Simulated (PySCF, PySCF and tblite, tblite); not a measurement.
# C6H11N: a path driven as pyramidal inversion, and NMR exchange, part 2 of 2

PySCF and tblite. Atoms count from 0. Earlier steps stand in the parts before.

### Step 7. Shieldings, saddle of leg 1: PBE0/pcSseg-1

The job: settings as JSON, then the geometry in Å.

```
{"job": {"kind": "nmr", "xc": "PBE0", "basis": "pcSseg-1", "pop": false}, "charge": 0, "multiplicity": 1}
C      2.355061     0.018061    -0.316710
C      1.282620     1.110541    -0.172612
C      0.352513     0.037332     0.437389
C     -0.905752    -0.256305    -0.347519
C     -2.062966    -0.940752     0.316639
C     -2.162262     0.506873    -0.052678
N      1.421944    -0.904149     0.258699
H      2.652853    -0.206640    -1.350899
H      3.265392     0.185420     0.276483
H      1.545939     1.919522     0.502532
H      0.923953     1.520713    -1.112604
H      0.084386     0.223285     1.490864
H     -0.709600    -0.511963    -1.381934
H     -2.634076    -1.659026    -0.251584
H     -1.969472    -1.191404     1.362738
H     -2.801757     0.787863    -0.875444
H     -2.132964     1.236662     0.742417
H      1.494189    -1.876034     0.474224
```

What it wrote:

```text
coarse grid: 14400 points
cycle   1  E = -289.4640043466  dE =  1.082e+00  |g| = 4.099e-01  |ddm| = 3.731e+00
cycle   2  E = -289.4535019757  dE =  1.050e-02  |g| = 4.828e-01  |ddm| = 8.377e-01
cycle   3  E = -289.5090327001  dE = -5.553e-02  |g| = 3.873e-02  |ddm| = 4.680e-01
cycle   4  E = -289.5092096420  dE = -1.769e-04  |g| = 2.478e-02  |ddm| = 5.345e-02
cycle   5  E = -289.5093416068  dE = -1.320e-04  |g| = 4.392e-03  |ddm| = 2.633e-02
cycle   6  E = -289.5093455657  dE = -3.959e-06  |g| = 5.727e-04  |ddm| = 4.188e-03
final grid: 137336 points
cycle   7  E = -289.5516954240  dE = -4.781e-05  |g| = 9.083e-03  |ddm| = 3.625e-02
cycle   8  E = -289.5516876829  dE =  7.741e-06  |g| = 1.081e-02  |ddm| = 1.879e-02
cycle   9  E = -289.5517167878  dE = -2.910e-05  |g| = 5.716e-04  |ddm| = 1.023e-02
cycle  10  E = -289.5517168442  dE = -5.639e-08  |g| = 2.773e-04  |ddm| = 7.924e-04
cycle  11  E = -289.5517168611  dE = -1.700e-08  |g| = 3.700e-05  |ddm| = 2.782e-04
cycle  12  E = -289.5517168614  dE = -2.633e-10  |g| = 1.265e-05  |ddm| = 5.416e-05
converged SCF energy = -289.5517168614

GIAO shielding tensors (ppm)
atom      isotropic    diamagn.    paramagn.     s11        s22        s33       span
  0 C      138.303     244.828    -106.524    121.274    125.273    168.363     47.089
  1 C      158.844     250.701     -91.857    143.132    153.199    180.200     37.069
  2 C      116.182     241.053    -124.872     98.939    114.006    135.600     36.661
  3 C      164.006     244.821     -80.815    133.947    144.144    213.928     79.981
  4 C      180.798     253.728     -72.929    150.823    176.537    215.034     64.211
  5 C      185.659     253.533     -67.875    159.231    180.033    217.711     58.480
  6 N      239.048     324.138     -85.090    168.865    244.531    303.748    134.883
  7 H       27.523      28.597      -1.073     23.884     25.086     33.600      9.717
  8 H       27.601      27.865      -0.265     23.937     25.151     33.714      9.777
  9 H       29.203      30.297      -1.094     26.074     27.040     34.495      8.421
 10 H       29.614      31.169      -1.555     26.691     28.633     33.518      6.828
 11 H       28.456      31.775      -3.318     23.850     29.987     31.532      7.682
 12 H       30.804      32.120      -1.316     24.885     29.344     38.183     13.298
 13 H       31.226      30.645       0.581     25.523     26.756     41.400     15.877
 14 H       31.738      31.770      -0.032     26.290     28.580     40.344     14.054
 15 H       31.397      30.646       0.751     25.778     26.766     41.647     15.869
 16 H       31.806      31.758       0.048     26.047     28.858     40.511     14.464
 17 H       31.325      34.762      -3.437     22.939     29.727     41.309     18.370
```

It took 60 s on 1 thread of Intel Xeon at 2.70GHz, shared host; peak memory 0.84 GiB.

In short: HOMO -5.65 eV, LUMO 1.71 eV; dipole 0.15 D.

Orbitals, density, ELF and potential are computed afterwards from the orbital file.

Frontier orbitals at PBE0/pcSseg-1, with the share of their density that lies nearest to each atom:

```csv
orbital,energy (eV),lies on
HOMO,-5.65,N6 58 %; 4 H atoms about 7 % each
LUMO,1.71,"H12 17 %; H7, H10 about 12 % each; H8, H13, H15 about 8 % each"
```

ELF in a plane through or near 6 of the atoms.

Values, 10 rows by 14 columns:
```
0.00 0.00 0.00 0.00 0.00 0.00 0.00 0.00 0.00 0.00 0.00 0.00 0.00 0.00
0.00 0.00 0.00 0.00 0.00 0.00 0.00 0.00 0.00 0.00 0.00 0.00 0.00 0.00
0.00 0.00 0.00 0.00 0.03 0.05 0.04 0.00 0.00 0.02 0.02 0.00 0.00 0.00
0.00 0.00 0.00 0.01 0.33 0.64 0.42 0.02 0.18 0.48 0.38 0.08 0.00 0.00
0.00 0.00 0.17 0.30 0.77 0.36 0.83 0.36 0.72 0.73 0.62 0.14 0.00 0.00
0.00 0.01 0.91 0.98 0.24 0.34 0.46 0.87 0.48 0.53 0.74 0.17 0.00 0.00
0.00 0.00 0.33 0.48 0.49 0.23 0.66 0.11 0.56 0.44 0.77 0.34 0.00 0.00
0.00 0.00 0.00 0.00 0.13 0.99 0.81 0.01 0.05 0.11 0.16 0.07 0.00 0.00
0.00 0.00 0.00 0.00 0.01 0.52 0.14 0.00 0.00 0.00 0.00 0.00 0.00 0.00
0.00 0.00 0.00 0.00 0.00 0.00 0.00 0.00 0.00 0.00 0.00 0.00 0.00 0.00
```
The map spans 11.7 Å across and 9.4 Å up, centred on the molecule. Atoms in the plane (x, y in Å): C0 (-2.4, -0.2), C1 (-1.4, 1.0), C4 (2.2, -0.7), C5 (2.1, 0.8), N6 (-1.3, -1.1), H17 (-1.2, -2.1).

On the surface of density 0.002 e/bohr³ the electrostatic potential runs from -0.83 V near N6 to 1.04 V near H17.

### Step 8. Shieldings, end: PBE0/pcSseg-1

The job: settings as JSON, then the geometry in Å.

```
{"job": {"kind": "nmr", "xc": "PBE0", "basis": "pcSseg-1", "pop": false}, "charge": 0, "multiplicity": 1}
C      2.381976     0.038315    -0.094763
C      1.258154     1.080811    -0.080627
C      0.354667    -0.037064     0.476915
C     -0.961921    -0.262903    -0.215428
C     -2.096259    -0.923884     0.509037
C     -2.161873     0.538278     0.193247
N      1.387433    -1.015179     0.109009
H      2.932822    -0.078657    -1.030633
H      3.096872     0.166099     0.726739
H      1.407199     1.945720     0.560041
H      0.958068     1.405011    -1.073111
H      0.194670     0.064296     1.560270
H     -0.844729    -0.491818    -1.266789
H     -2.732642    -1.600318    -0.040047
H     -1.942210    -1.214041     1.537571
H     -2.844258     0.872218    -0.573027
H     -2.048061     1.239344     1.006522
H      1.607404    -1.729099     0.792912
```

What it wrote:

```text
coarse grid: 14400 points
cycle   1  E = -289.4712702963  dE =  1.026e+00  |g| = 4.087e-01  |ddm| = 3.716e+00
cycle   2  E = -289.4639127027  dE =  7.358e-03  |g| = 4.657e-01  |ddm| = 8.781e-01
cycle   3  E = -289.5162947534  dE = -5.238e-02  |g| = 4.688e-02  |ddm| = 4.820e-01
cycle   4  E = -289.5166070336  dE = -3.123e-04  |g| = 2.387e-02  |ddm| = 5.130e-02
cycle   5  E = -289.5167240702  dE = -1.170e-04  |g| = 5.781e-03  |ddm| = 2.597e-02
cycle   6  E = -289.5167311459  dE = -7.076e-06  |g| = 6.778e-04  |ddm| = 6.086e-03
final grid: 137336 points
cycle   7  E = -289.5594804308  dE = -4.801e-05  |g| = 9.328e-03  |ddm| = 3.481e-02
cycle   8  E = -289.5594725282  dE =  7.903e-06  |g| = 1.103e-02  |ddm| = 1.901e-02
cycle   9  E = -289.5595030143  dE = -3.049e-05  |g| = 5.826e-04  |ddm| = 1.048e-02
cycle  10  E = -289.5595030734  dE = -5.915e-08  |g| = 2.813e-04  |ddm| = 8.350e-04
cycle  11  E = -289.5595030912  dE = -1.782e-08  |g| = 3.860e-05  |ddm| = 2.834e-04
cycle  12  E = -289.5595030915  dE = -2.979e-10  |g| = 1.293e-05  |ddm| = 5.207e-05
converged SCF energy = -289.5595030915

GIAO shielding tensors (ppm)
atom      isotropic    diamagn.    paramagn.     s11        s22        s33       span
  0 C      141.494     247.651    -106.157    118.813    134.932    170.737     51.924
  1 C      158.927     249.207     -90.280    145.380    149.122    182.281     36.900
  2 C      118.748     243.329    -124.581     94.204    121.330    140.710     46.506
  3 C      164.022     243.269     -79.247    136.176    141.929    213.961     77.785
  4 C      180.046     253.931     -73.886    149.632    175.920    214.585     64.953
  5 C      185.197     253.510     -68.314    158.267    179.657    217.667     59.400
  6 N      216.575     318.915    -102.341    176.572    213.222    259.930     83.358
  7 H       28.150      28.514      -0.364     24.445     25.299     34.706     10.261
  8 H       28.045      29.303      -1.258     24.983     25.952     33.201      8.217
  9 H       29.503      30.543      -1.040     26.363     27.299     34.847      8.485
 10 H       29.501      31.180      -1.680     26.778     28.562     33.162      6.385
 11 H       28.799      32.704      -3.905     25.248     29.612     31.536      6.288
 12 H       30.636      31.596      -0.961     24.518     29.287     38.102     13.584
 13 H       31.178      30.522       0.656     25.380     26.692     41.462     16.082
 14 H       31.728      31.829      -0.101     26.136     28.835     40.213     14.077
 15 H       31.358      30.640       0.719     25.719     26.700     41.656     15.937
 16 H       31.846      31.833       0.013     26.136     29.043     40.358     14.222
 17 H       30.666      33.142      -2.476     23.513     29.126     39.358     15.845
```

Wall time 44 s (1 thread of Intel Xeon at 2.70GHz, shared host); peak memory 0.8 GiB.

In short: HOMO -6.33 eV, LUMO 1.38 eV; dipole 1.15 D.

### Step 9. Kinetics and line shapes

The job: settings as JSON, then the geometry in Å.

```
{"job": {"smiles": "C1CC(C2CC2)N1", "charge": 0, "mult": 1, "motion": "inversion", "what": "nitrogen in a small ring", "atoms": [6], "drives": [{"terms": [["t", [17, 2, 0, 6], 0.3333333333333333], ["t", [2, 0, 17, 6], 0.3333333333333333], ["t", [0, 17, 2, 6], 0.3333333333333333]], "neg": true, "n": 8}], "study": "path", "level": {"kind": "nmr", "xc": "PBE0", "basis": "pcSseg-1"}, "fields": [270, 400, 800], "first": 0, "seed": 526, "kind": "path"}, "charge": 0, "multiplicity": 1}
C      2.272210    -0.021411    -0.163449
C      1.312376     1.153512     0.059530
C      0.359079     0.134218     0.711944
C     -0.829707    -0.236762    -0.137893
C     -1.982748    -0.975882     0.473754
C     -2.143255     0.456641     0.068587
N      1.454909    -0.847080     0.729229
H      2.313686    -0.359237    -1.205037
H      3.291469     0.105828     0.207737
H      1.691140     1.900209     0.751141
H      0.933506     1.640162    -0.835924
H      0.028402     0.379724     1.727140
H     -0.565983    -0.495810    -1.157935
H     -2.477938    -1.736036    -0.111397
H     -1.933040    -1.203064     1.527902
H     -2.747424     0.684049    -0.796469
H     -2.202415     1.201554     0.847501
H      1.216973    -1.774296     0.395389
```

What it wrote:

```text
stationary points (kcal/mol above the start)
  n  kind          group   xTB      DFT    lowest mode
  0  minimum      C1       0.00     0.00      56.2
  1  saddle       C1       5.54     4.52    -613.5
  2  minimum      C1       0.58    -0.35      56.8

GFN2-xTB energies: T/K, barrier G, reaction G (kcal/mol), k forward, k back (1/s)
 150.00     4.45     0.49   1.02e+06   5.36e+06
 200.00     4.46     0.49   5.56e+07    1.9e+08
 250.00     4.47     0.48   6.39e+08   1.69e+09
 298.15     4.49     0.48   3.18e+09   7.11e+09
 350.00     4.51     0.47   1.11e+10   2.18e+10
 400.00     4.54     0.46   2.76e+10   4.94e+10
 500.00     4.61     0.45   1.01e+11   1.58e+11

PBE0/pcSseg-1 + D3(BJ) energies: T/K, barrier G, reaction G (kcal/mol), k forward, k back (1/s)
 150.00     3.44    -0.44   3.08e+07   7.08e+06
 200.00     3.45    -0.44   7.13e+08   2.34e+08
 250.00     3.46    -0.45   4.93e+09      2e+09
 298.15     3.48    -0.45   1.76e+10   8.17e+09
 350.00     3.50    -0.46   4.78e+10   2.46e+10
 400.00     3.52    -0.47    9.9e+10   5.48e+10
 500.00     3.59    -0.49    2.8e+11   1.72e+11
```

Barriers by level (kcal/mol; entropies in cal/(mol K)). Zero-point and thermal terms come from xTB in every row. ΔG‡ leaves symmetry out; the rate counts one path; effective ΔG‡, where given, is the barrier that would give that rate by Eyring's equation alone:

```csv
level,ΔE‡,with zero-point,ΔH‡,ΔS‡,ΔG‡ (298 K),ΔE of reaction,k at 298 K (1/s),effective ΔG‡
GFN2-xTB,5.54,4.42,4.33,-0.5,4.49,0.58,3.2e+09,4.49
PBE0/pcSseg-1 + D3(BJ),4.52,3.41,3.31,-0.5,3.48,-0.35,1.8e+10,3.48
```

Sites that the driver pairs across this motion, and where their lines would merge (no couplings; faster rotations or exchange between molecules can average them sooner):

```csv
nucleus,sites: shielding (ppm),proton frequency (MHz),spread (Hz),coalescence (K),lines at 298 K
$^{13}$C,C3: 166.1; C3 (end): 164.0,800,428,not given,–
$^{1}$H,H9: 29.09; H9 (end): 29.50,800,328,not given,–
$^{1}$H,H17: 31.05; H17 (end): 30.67,800,305,not given,–
$^{13}$C,C0: 140.1; C0 (end): 141.5,800,276,not given,–
$^{1}$H,H10: 29.82; H10 (end): 29.50,800,252,not given,–
$^{13}$C,C5: 184.0; C5 (end): 185.2,800,249,not given,–
$^{1}$H,H7: 27.86; H7 (end): 28.15,800,231,not given,–
$^{13}$C,C4: 181.1; C4 (end): 180.0,800,216,not given,–
```

A dash: the driver gave no coalescence for this row (it judged the minor form too scarce).

Rows that set an atom against itself at the end compare its shielding in the two forms.

### Step 10. Results

What follows sums up all 2 parts.

| quantity | value |
| --- | --- |
| barrier (PBE0/pcSseg-1 + D3(BJ)) | ΔE‡ 4.5, ΔG‡(298 K) 3.5 kcal/mol |
| barrier (GFN2-xTB) | ΔE‡ 5.5 kcal/mol |
| rate at 298 K | 1.8e+10 s⁻¹ |
| end of the path | -0.3 kcal/mol from the start |

What this shows: DFT puts the top 4.5 kcal/mol above the start (xTB: 5.5); the rate from the DFT barrier is 1.8e+10 s⁻¹ at 298 K. An error of 1.4 kcal/mol changes that rate tenfold.
